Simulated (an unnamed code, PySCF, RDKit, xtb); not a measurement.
# CH4CuFSi: from the formula to a structure, part 2 of 2

Task: start from the formula CH4CuFSi, draw up candidate structures, narrow them down in stages, and characterise the one that lies lowest at 298.15 K.

xtb, the unnamed code and PySCF; isolated molecules.

## (11) c682a at CCSD(T)/def2-SVP

input.yaml

```yaml
crystal:
  periodic: [false, false, false]
  atoms:
    - {symbol: C, position_ang: [-0.932870, 0.838792, 0.971768]}
    - {symbol: Cu, position_ang: [-0.528121, 2.283158, 2.146111]}
    - {symbol: F, position_ang: [0.552102, -1.149514, -0.526505]}
    - {symbol: Si, position_ang: [0.690157, 0.123039, 0.495565]}
    - {symbol: H, position_ang: [-1.576250, 0.136458, 1.528062]}
    - {symbol: H, position_ang: [-1.494461, 1.258345, 0.120141]}
    - {symbol: H, position_ang: [1.537506, 1.127754, -0.216631]}
    - {symbol: H, position_ang: [1.427015, -0.391664, 1.690053]}
basis:
  gaussian: {orbitals: def2-SVP}
total_charge: 0
correlation: {method: ccsd_t, frozen_orbitals: {H: 0, Cu: 5, F: 1, Si: 5, C: 1}}
```

Run with:

```
$ dft run input.yaml --threads 1 --pin off --max-ram 2610MiB --events-out events.jsonl --progress --plain --runs-dir runs
```

The program printed (excerpt; [...] marks lines left out):

```text
Warning: RAYON_NUM_THREADS=1 ignored (pool sized by the plan → 1); use --threads N
Functional definition: HF
  name "HF"
[...]
996 factors; integrals over basis functions are off by at most 1.1e-3 eV
[...]
mean field -56248.82635851 eV, -2067.1062418515 hartree, gradient 1.7e-6 eV, S^2 0.000000; 0 other end points of the search recorded, 0 dependent functions left out
12 core orbitals not correlated, not the lowest: weight in the atoms' cores, before any rotation towards them, 1.000 or more for the frozen orbitals, at most 0.000 for the correlated occupied ones
reference -56248.82635851 eV, -2067.1062418515 hartree; 19, 19 occupied and 66, 66 virtual orbitals, 996 factors
second order -22.36976230 eV of doubles, -0.00000000 eV of singles
cycle   1  -20.86803480 eV  change     1.5e0 eV  update   1.8e-1
[...]
cycle  15  -21.98885909 eV  change   -2.4e-5 eV  update   2.3e-5
perturbative correction -0.74296765 eV, -0.0273035576 hartree
Total energy: -56271.55818526 eV, -2067.9416210762 hartree
```

Run time: 38 s. Hardware: 1 thread of Intel Xeon at 2.50GHz (Skylake/Cascade Lake), shared host.

## (12) Putting it together

Energies in kcal/mol from c166a; G adds the thermal terms to the CCSD(T)/def2-SVP + MP2/def2-TZVPP - MP2/def2-SVP energy. The columns left of the relaxed level are at the tight-binding geometries.

```csv
label,SMILES,spin,GFN2-xTB,HF/STO-3G,r2SCAN-D4/def2-SVP,PBE0-D3(BJ)/def2-SVP,HF/def2-SVP,MP2/def2-SVP,CCSD(T)/def2-SVP + MP2/def2-TZVPP - MP2/def2-SVP,G,share at equilibrium,T1
c166a,C[Si@H](F)[Cu],singlet,0.0,0.0,0.0,0.0,0.0,0.0,0.0,0.0,100.0 %,0.024
c682a,F[SiH2][CH2][Cu],singlet,13.3,-15.0,10.8,11.1,9.4,7.3,9.1,7.9,< 0.1 %,0.029
c682c,[F][SiH2][CH2][Cu] ‡,singlet,11.5,-14.8,11.4,11.5,8.8,8.1,10.7,8.4,< 0.1 %,0.028
```

‡ marks the bonded skeleton alone, with all bonds drawn single: no Lewis structure was assigned that passes a check against the bond lengths.

Lowest found: c166a, `C[Si@H](F)[Cu]`, a singlet of point group C1. Bond lengths: C1–Si4 1.879 Å, Cu2–Si4 2.241 Å, F3–Si4 1.646 Å, C1–H5 1.102 Å, C1–H6 1.100 Å, C1–H7 1.102 Å, Si4–H8 1.503 Å. Some angles: C1–Si4–Cu2 114.0°, C1–Si4–F3 106.3°, Cu2–Si4–F3 110.9°, C1–Si4–H8 107.4°, Cu2–Si4–H8 112.7°, F3–Si4–H8 105.0°, Si4–C1–H5 110.6°, Si4–C1–H6 111.5°, Si4–C1–H7 110.0°, H5–C1–H6 108.3°.

```xyz
8

C    -0.5402    0.5279    0.1185
Cu    1.7206   -2.0887    0.0041
F     2.1684    1.0089    0.7568
Si    1.0200   -0.1609    0.9063
H    -0.8139    1.4909    0.5790
H    -0.4101    0.6860   -0.9626
H    -1.3773   -0.1743    0.2621
H     0.7658   -0.2699    2.3837
```

## (13) Density, orbitals and dipole (PBE0/def2-TZVPD)

input.yaml

```yaml
basis:
  gaussian:
    orbitals: def2-TZVPD
crystal:
  periodic: [false, false, false]
  atoms:
    - {symbol: C, position_ang: [-0.540160, 0.527850, 0.118461]}
    - {symbol: Cu, position_ang: [1.720574, -2.088704, 0.004135]}
    - {symbol: F, position_ang: [2.168350, 1.008949, 0.756843]}
    - {symbol: Si, position_ang: [1.019959, -0.160945, 0.906309]}
    - {symbol: H, position_ang: [-0.813864, 1.490904, 0.578961]}
    - {symbol: H, position_ang: [-0.410119, 0.685967, -0.962621]}
    - {symbol: H, position_ang: [-1.377263, -0.174335, 0.262074]}
    - {symbol: H, position_ang: [0.765836, -0.269909, 2.383666]}
hamiltonian:
  xc: pbe0
output: {forces: true, orbitals: {seedname: orbitals}}
```

Run with:

```
$ dft run input.yaml --threads 1 --pin off --max-ram 2610MiB --events-out events.jsonl --progress --plain --runs-dir runs
```

The program printed (excerpt; [...] marks lines left out):

```text
Warning: RAYON_NUM_THREADS=1 ignored (pool sized by the plan → 1); use --threads N
Functional definition: PBE0
  name "PBE0"
[...]
1419 factors; their error is unknown
[...]
mean field -56327.58838296 eV, -2070.0006928631 hartree, gradient 3.3e-5 eV, S^2 0.000000; 0 other end points of the search recorded, 0 dependent functions left out
[...]
reference -56327.58842623 eV, -2070.0006944533 hartree; 31, 31 occupied and 173, 173 virtual orbitals, 1419 factors
Total energy: -56327.58842623 eV, -2070.0006944533 hartree
Atom 0 at    -0.540160     0.527850     0.118461 Å, force    -0.113230     0.081060    -0.099264 eV/Å
Atom 1 at     1.720574    -2.088704     0.004135 Å, force     0.094581    -0.153965    -0.057891 eV/Å
Atom 2 at     2.168350     1.008949     0.756843 Å, force    -0.473207    -0.538610     0.074424 eV/Å
Atom 3 at     1.019959    -0.160945     0.906309 Å, force     0.166876     0.739202     0.066450 eV/Å
Atom 4 at    -0.813864     1.490904     0.578961 Å, force     0.074744    -0.241758    -0.098196 eV/Å
Atom 5 at    -0.410119     0.685967    -0.962621 Å, force    -0.035979    -0.045618     0.271334 eV/Å
Atom 6 at    -1.377263    -0.174335     0.262074 Å, force     0.211801     0.161915    -0.027619 eV/Å
Atom 7 at     0.765836    -0.269909     2.383666 Å, force     0.074414    -0.002226    -0.129237 eV/Å
Dipole moment:    -0.133434    -0.642610    -0.270203 e Å
```

It took 27 s on 1 thread of Intel Xeon at 2.50GHz (Skylake/Cascade Lake), shared host; peak memory 0.55 GiB.

## (14) Frequencies after a tight-binding relaxation (GFN2-xTB)

start.xyz

```xyz
8
c166a
C     -0.540160     0.527850     0.118461
Cu     1.720574    -2.088704     0.004135
F      2.168350     1.008949     0.756843
Si     1.019959    -0.160945     0.906309
H     -0.813864     1.490904     0.578961
H     -0.410119     0.685967    -0.962621
H     -1.377263    -0.174335     0.262074
H      0.765836    -0.269909     2.383666
```

Run with:

```
$ xtb start.xyz --gfn 2 --ohess tight
```

The program printed (excerpt; [...] marks lines left out):

```text
* xtb version 6.7.1
[...]
          :  # basis functions                  32          :
[...]
          :  # electrons                        30          :
[...]
          :  Hamiltonian                  GFN2-xTB          :
[...]
          :  net charge                          0          :
          :  unpaired electrons                  0          :
[...]
   *** convergence criteria satisfied after 13 iterations ***
[...]
   *** GEOMETRY OPTIMIZATION CONVERGED AFTER 6 ITERATIONS ***
[...]
   *** convergence criteria satisfied after 3 iterations ***
[...]
         ::                     SUMMARY                     ::
         :::::::::::::::::::::::::::::::::::::::::::::::::::::
         :: total energy             -14.561193294331 Eh    ::
         :: gradient norm              0.000194085126 Eh/a0 ::
         :: HOMO-LUMO gap              4.836908124566 eV    ::
         ::.................................................::
         :: SCC energy               -14.645791160863 Eh    ::
         :: -> isotropic ES            0.032644709751 Eh    ::
         :: -> anisotropic ES          0.004098502727 Eh    ::
         :: -> anisotropic XC         -0.005736704322 Eh    ::
         :: -> dispersion             -0.004344859271 Eh    ::
         :: repulsion energy           0.084597866532 Eh    ::
         :: add. restraining           0.000000000000 Eh    ::
         :: total charge              -0.000000000000 e     ::
         :::::::::::::::::::::::::::::::::::::::::::::::::::::
[...]
        15        2.0000           -0.3595196              -9.7830 (HOMO)
        16                         -0.1817665              -4.9461 (LUMO)
[...]
     #   Z          covCN         q      C6AA      α(0)
     1   6 C        3.646    -0.205    24.934     7.176
     2  29 Cu       0.950     0.185   147.059    27.658
     3   9 F        0.704    -0.327    12.641     4.198
     4  14 Si       3.437     0.419   106.001    20.109
     5   1 H        0.925     0.032     2.564     2.504
     6   1 H        0.925     0.007     2.937     2.680
     7   1 H        0.925    -0.002     3.099     2.753
     8   1 H        0.912    -0.109     5.888     3.796
[...]
          | TOTAL ENERGY              -14.561193294333 Eh   |
          | TOTAL ENTHALPY            -14.506143766836 Eh   |
          | TOTAL FREE ENERGY         -14.544711198191 Eh   |
          | GRADIENT NORM               0.000194149041 Eh/α |
[...]
```

## (15) Electronic excitations (TD-CAM-B3LYP/def2-SVPD)

An in-house driver calls PySCF's response routines at TD-CAM-B3LYP/def2-SVPD; it has no typed input.

The program printed:

```text
coarse grid: 34224 points
cycle   1  E = -2069.7988035104  dE = -6.918e-02  |g| = 1.385e+00  |ddm| = 3.536e+00
cycle   2  E = -2069.4649528217  dE =  3.339e-01  |g| = 1.916e+00  |ddm| = 3.652e+00
cycle   3  E = -2070.0664483784  dE = -6.015e-01  |g| = 9.706e-02  |ddm| = 2.193e+00
cycle   4  E = -2070.0675900409  dE = -1.142e-03  |g| = 5.591e-02  |ddm| = 1.503e-01
cycle   5  E = -2070.0681885654  dE = -5.985e-04  |g| = 1.159e-02  |ddm| = 5.201e-02
cycle   6  E = -2070.0682199034  dE = -3.134e-05  |g| = 3.745e-03  |ddm| = 1.608e-02
cycle   7  E = -2070.0682278534  dE = -7.950e-06  |g| = 1.826e-03  |ddm| = 8.808e-03
final grid: 69264 points
cycle   8  E = -2070.0681965993  dE = -7.495e-07  |g| = 2.745e-03  |ddm| = 6.078e-03
cycle   9  E = -2070.0681940410  dE =  2.558e-06  |g| = 5.374e-03  |ddm| = 7.934e-03
cycle  10  E = -2070.0681979226  dE = -3.882e-06  |g| = 2.768e-04  |ddm| = 5.580e-03
cycle  11  E = -2070.0681979607  dE = -3.816e-08  |g| = 1.380e-04  |ddm| = 4.431e-04
cycle  12  E = -2070.0681979807  dE = -1.994e-08  |g| = 4.710e-05  |ddm| = 5.649e-04
cycle  13  E = -2070.0681979812  dE = -5.371e-10  |g| = 8.750e-06  |ddm| = 5.776e-05
converged SCF energy = -2070.0681979812

Static polarisability (au): isotropic 73.071, principal 59.219 65.887 94.106

Singlet excitations
state   eV       nm        f      main configurations
  1   3.2794    378.1   0.10439   H->L 0.74, H-5->L 0.22
  2   3.6163    342.8   0.00001   H-1->L 0.45, H-2->L 0.32, H-3->L 0.18
  3   3.6176    342.7   0.00001   H-2->L 0.64, H-1->L 0.23, H-3->L 0.09
  4   3.8293    323.8   0.00078   H-3->L 0.57, H-1->L 0.20, H-6->L 0.16
  5   3.8621    321.0   0.00006   H-4->L 0.92
  6   4.8774    254.2   0.11586   H->L+1 0.77, H-2->L+1 0.09
  7   5.0825    243.9   0.12048   H->L+2 0.66, H-1->L+1 0.13
  8   5.1477    240.9   0.13925   H-5->L 0.52, H-4->L+1 0.17, H->L 0.15

Triplet excitations (Tamm-Dancoff, eV): 2.5479 3.4276 3.4283
```

The roots found:

```csv
excited state,energy (eV),strength
1,3.279,0.1044
2,3.616,0.0000
3,3.618,0.0000
4,3.829,0.0008
5,3.862,0.0001
6,4.877,0.1159
7,5.082,0.1205
8,5.148,0.1393
```

## (16) NMR shieldings (GIAO PBE0/pcSseg-1)

An in-house driver calls PySCF's response routines at GIAO PBE0/pcSseg-1; it has no typed input.

The program printed:

```text
coarse grid: 34224 points
cycle   1  E = -2068.5715651984  dE =  7.726e-01  |g| = 3.592e+00  |ddm| = 2.963e+00
cycle   2  E = -2064.0087376543  dE =  4.563e+00  |g| = 7.230e+00  |ddm| = 4.871e+00
cycle   3  E = -2069.5315381126  dE = -5.523e+00  |g| = 1.327e+00  |ddm| = 3.922e+00
cycle   4  E = -2069.6123632399  dE = -8.083e-02  |g| = 8.448e-01  |ddm| = 1.209e+00
cycle   5  E = -2069.7230864551  dE = -1.107e-01  |g| = 7.006e-02  |ddm| = 6.036e-01
cycle   6  E = -2069.7234016070  dE = -3.152e-04  |g| = 5.806e-02  |ddm| = 1.413e-01
cycle   7  E = -2069.7241427068  dE = -7.411e-04  |g| = 1.032e-02  |ddm| = 5.180e-02
cycle   8  E = -2069.7241615706  dE = -1.886e-05  |g| = 2.439e-03  |ddm| = 1.178e-02
cycle   9  E = -2069.7241626118  dE = -1.041e-06  |g| = 1.184e-03  |ddm| = 2.668e-03
final grid: 69264 points
cycle  10  E = -2069.7241487978  dE =  3.649e-07  |g| = 2.810e-03  |ddm| = 1.928e-03
cycle  11  E = -2069.7241450321  dE =  3.766e-06  |g| = 7.661e-03  |ddm| = 3.939e-03
cycle  12  E = -2069.7241494172  dE = -4.385e-06  |g| = 2.888e-04  |ddm| = 2.781e-03
cycle  13  E = -2069.7241494363  dE = -1.912e-08  |g| = 5.454e-05  |ddm| = 2.837e-04
cycle  14  E = -2069.7241494368  dE = -4.152e-10  |g| = 2.401e-05  |ddm| = 5.482e-05
converged SCF energy = -2069.7241494368

GIAO shielding tensors (ppm)
atom      isotropic    diamagn.    paramagn.     s11        s22        s33       span
  0 C      175.614     255.149     -79.535    156.318    183.851    186.674     30.356
  1 Cu    1898.990    2404.341    -505.351   1669.611   1690.036   2337.324    667.713
  2 F      373.288     469.661     -96.373    317.937    387.455    414.472     96.535
  3 Si     293.964     876.097    -582.134    189.650    319.841    372.399    182.749
  4 H       30.209      29.966       0.244     26.023     27.526     37.079     11.056
  5 H       30.464      31.349      -0.884     26.711     28.894     35.788      9.076
  6 H       31.393      31.015       0.378     27.789     28.960     37.430      9.641
  7 H       25.254      27.334      -2.080     22.752     23.552     29.459      6.707
```

Isotropic shieldings, averaged over atoms that the bond graph makes equivalent (absolute, not shifts):

```csv
atoms,shielding (ppm)
C1,175.6
Cu2,1899.0
F3,373.3
Si4,294.0
"H5, H6, H7",30.69
H8,25.25
```

## (17) The cation at the same geometry (PBE0/def2-TZVPD)

Edit input.yaml of step 13 so:

```diff
@@ -1,4 +1 @@
-basis:
-  gaussian:
-    orbitals: def2-TZVPD
 crystal:
@@ -14,4 +11,6 @@
     - {symbol: H, position_ang: [0.765836, -0.269909, 2.383666]}
-hamiltonian:
-  xc: pbe0
-output: {forces: true, orbitals: {seedname: orbitals}}
+basis:
+  gaussian: {orbitals: def2-TZVPD}
+total_charge: 1
+magnetization: {spin_polarized: true, initial_magnetization: 1}
+hamiltonian: {xc: pbe0}
```

Run with:

```
$ dft run input.yaml --threads 1 --pin off --max-ram 2610MiB --events-out events.jsonl --progress --plain --runs-dir runs
```

The program printed:

```text
Warning: RAYON_NUM_THREADS=1 ignored (pool sized by the plan → 1); use --threads N
Functional definition: PBE0
  name "PBE0"
  parameter a = 0.25
  parameter kappa = 0.804
  parameter beta = 0.06672455060314922
  exchange = (1 - a)*pbe_x(kappa = kappa, mu = beta*pi^2/3) + a*exact_x
  correlation = pbe_c(beta = beta)
1419 factors; their error is unknown
mean field evaluation 1: about -56296.9047 eV, gradient 1.0e2 eV
mean field evaluation 2: about -55679.1808 eV, gradient 4.5e2 eV
mean field evaluation 4: about -56315.0921 eV, gradient 3.7e1 eV
mean field evaluation 8: about -56318.7983 eV, gradient 6.7e-1 eV
mean field evaluation 16: about -56318.9217 eV, gradient 3.9e-3 eV
mean field -56318.92168738 eV, -2069.6821976750 hartree, gradient 4.7e-5 eV, S^2 0.756009; 0 other end points of the search recorded, 0 dependent functions left out
reference -56318.92173027 eV, -2069.6821992512 hartree; 31, 30 occupied and 173, 174 virtual orbitals, 1419 factors
Total energy: -56318.92173027 eV, -2069.6821992512 hartree
```

Wall time 39 s (1 thread of Intel Xeon at 2.50GHz (Skylake/Cascade Lake), shared host); peak memory 0.67 GiB.

Difference from the parent: 8.67 eV.

## (18) The anion at the same geometry (PBE0/def2-TZVPD)

input.yaml

```yaml
crystal:
  periodic: [false, false, false]
  atoms:
    - symbol: C
      position_ang: [-0.540160, 0.527850, 0.118461]
    - symbol: Cu
      position_ang: [1.720574, -2.088704, 0.004135]
    - symbol: F
      position_ang: [2.168350, 1.008949, 0.756843]
    - symbol: Si
      position_ang: [1.019959, -0.160945, 0.906309]
    - symbol: H
      position_ang: [-0.813864, 1.490904, 0.578961]
    - symbol: H
      position_ang: [-0.410119, 0.685967, -0.962621]
    - symbol: H
      position_ang: [-1.377263, -0.174335, 0.262074]
    - symbol: H
      position_ang: [0.765836, -0.269909, 2.383666]
basis:
  gaussian:
    orbitals: def2-TZVPD
total_charge: -1
magnetization:
  spin_polarized: true
  initial_magnetization: 1
hamiltonian:
  xc: {name: PBE0}
scf:
  lower_state_search: "off"
```

Run with:

```
$ dft run input.yaml --threads 1 --pin off --max-ram 2610MiB --events-out events.jsonl --progress --plain --runs-dir runs
```

The program printed (excerpt; [...] marks lines left out):

```text
Warning: RAYON_NUM_THREADS=1 ignored (pool sized by the plan → 1); use --threads N
Functional definition: PBE0
  name "PBE0"
[...]
1419 factors; their error is unknown
[...]
mean field -56328.05706404 eV, -2070.0179165752 hartree, gradient 5.0e-6 eV, S^2 0.752967; 0 other end points of the search recorded, 0 dependent functions left out
reference -56328.05710731 eV, -2070.0179181653 hartree; 32, 31 occupied and 172, 173 virtual orbitals, 1419 factors
Total energy: -56328.05710731 eV, -2070.0179181653 hartree
Checks for a lower state left out: stability, starts, cluster_reference, orbital_swaps, neighbouring_geometries, increment
```

Wall time 29 s (1 thread of Intel Xeon at 2.50GHz (Skylake/Cascade Lake), shared host); peak memory 0.59 GiB.

Parent less the species with the added electron: 0.47 eV.

## (19) The triplet at the same geometry (PBE0/def2-TZVPD)

input.yaml

```yaml
crystal:
  periodic: [false, false, false]
  atoms:
    - {symbol: C, position_ang: [-0.540160, 0.527850, 0.118461]}
    - {symbol: Cu, position_ang: [1.720574, -2.088704, 0.004135]}
    - {symbol: F, position_ang: [2.168350, 1.008949, 0.756843]}
    - {symbol: Si, position_ang: [1.019959, -0.160945, 0.906309]}
    - {symbol: H, position_ang: [-0.813864, 1.490904, 0.578961]}
    - {symbol: H, position_ang: [-0.410119, 0.685967, -0.962621]}
    - {symbol: H, position_ang: [-1.377263, -0.174335, 0.262074]}
    - {symbol: H, position_ang: [0.765836, -0.269909, 2.383666]}
basis:
  gaussian: {orbitals: def2-TZVPD}
magnetization: {spin_polarized: true, initial_magnetization: 2}
hamiltonian: {xc: {name: PBE0}}
```

Run with:

```
$ dft run input.yaml --threads 1 --pin off --max-ram 2610MiB --events-out events.jsonl --progress --plain --runs-dir runs
```

The program printed:

```text
Warning: RAYON_NUM_THREADS=1 ignored (pool sized by the plan → 1); use --threads N
Functional definition: PBE0
  name "PBE0"
  parameter a = 0.25
  parameter kappa = 0.804
  parameter beta = 0.06672455060314922
  exchange = (1 - a)*pbe_x(kappa = kappa, mu = beta*pi^2/3) + a*exact_x
  correlation = pbe_c(beta = beta)
1419 factors; their error is unknown
mean field evaluation 1: about -56316.8699 eV, gradient 5.0e1 eV
mean field evaluation 2: about -56282.4101 eV, gradient 1.5e2 eV
mean field evaluation 4: about -56324.6603 eV, gradient 7.4e0 eV
mean field evaluation 8: about -56324.7746 eV, gradient 4.1e-1 eV
mean field evaluation 16: about -56324.8941 eV, gradient 3.0e-3 eV
mean field evaluation 32: about -56324.7849 eV, gradient 7.3e0 eV
mean field -56324.89410296 eV, -2069.9016798992 hartree, gradient 4.9e-5 eV, S^2 2.002817; 6 other end points of the search recorded, 0 dependent functions left out
reference -56324.89414561 eV, -2069.9016814667 hartree; 32, 30 occupied and 172, 174 virtual orbitals, 1419 factors
Total energy: -56324.89414561 eV, -2069.9016814667 hartree
```

It took 79 s on 1 thread of Intel Xeon at 2.50GHz (Skylake/Cascade Lake), shared host; peak memory 0.68 GiB.

It lies 2.69 eV above the singlet.

## (20) Outcome

This closing draws on all 2 parts.

| quantity | value |
| --- | --- |
| lowest structure found | C[Si@H](F)[Cu], singlet, C1 |
| next finalist | F[SiH2][CH2][Cu], singlet, 7.9 kcal/mol higher in G |
| share at equilibrium, among the finalists | 100.0 % |
| funnel | 24 starts, 14 minima at GFN2-xTB, 10 screening runs, 3 relaxed, 3 ranked |
| harmonic wavenumbers, lowest and highest (PBE0-D3(BJ)/def2-SVP) | 132 and 3168 cm⁻¹ |
| rotational constants, same geometry | 0.2039, 0.06836, 0.05528 cm⁻¹ |
| dipole moment (PBE0/def2-TZVPD) | 3.41 D |
| HOMO energy (PBE0/def2-TZVPD) | -6.59 eV |
| LUMO energy (PBE0/def2-TZVPD) | -1.94 eV |
| HOMO–LUMO gap (PBE0/def2-TZVPD) | 4.66 eV |
| lowest excitation (TD-CAM-B3LYP/def2-SVPD) | 3.28 eV (f = 0.104) |
| lowest triplet excitation, same level, Tamm-Dancoff | 2.55 eV |
| vertical ionisation energy | 8.67 eV |
| vertical electron affinity | 0.47 eV |
| vertical triplet less singlet | +2.69 eV |

The lowest structure found is `C[Si@H](F)[Cu]`. The margin of 7.9 kcal/mol over the next finalist is beyond the usual error of the last level; it says nothing of structures that weren't ranked. r2SCAN-D4/def2-SVP, PBE0-D3(BJ)/def2-SVP, HF/def2-SVP and MP2/def2-SVP already put its bonding pattern lowest among the structures in one piece; GFN2-xTB favours the singlet [F][SiH][CH2][CuH] ‡ (c719, not a finalist); HF/STO-3G favours the singlet F[SiH2][CH2][Cu]. A large T1 diagnostic among the finalists warns that one reference determinant may not suffice. It concerns: the winner; the finalist F[SiH2][CH2][Cu] (singlet); the finalist [F][SiH2][CH2][Cu] ‡ (singlet). The search is not exhaustive (a finite list of starts, one conformer a finalist), so a lower isomer can't be ruled out. Patterns outside the rules of the enumeration were met only by chance.

‡ marks the bonded skeleton alone, with all bonds drawn single: no Lewis structure was assigned that passes a check against the bond lengths.
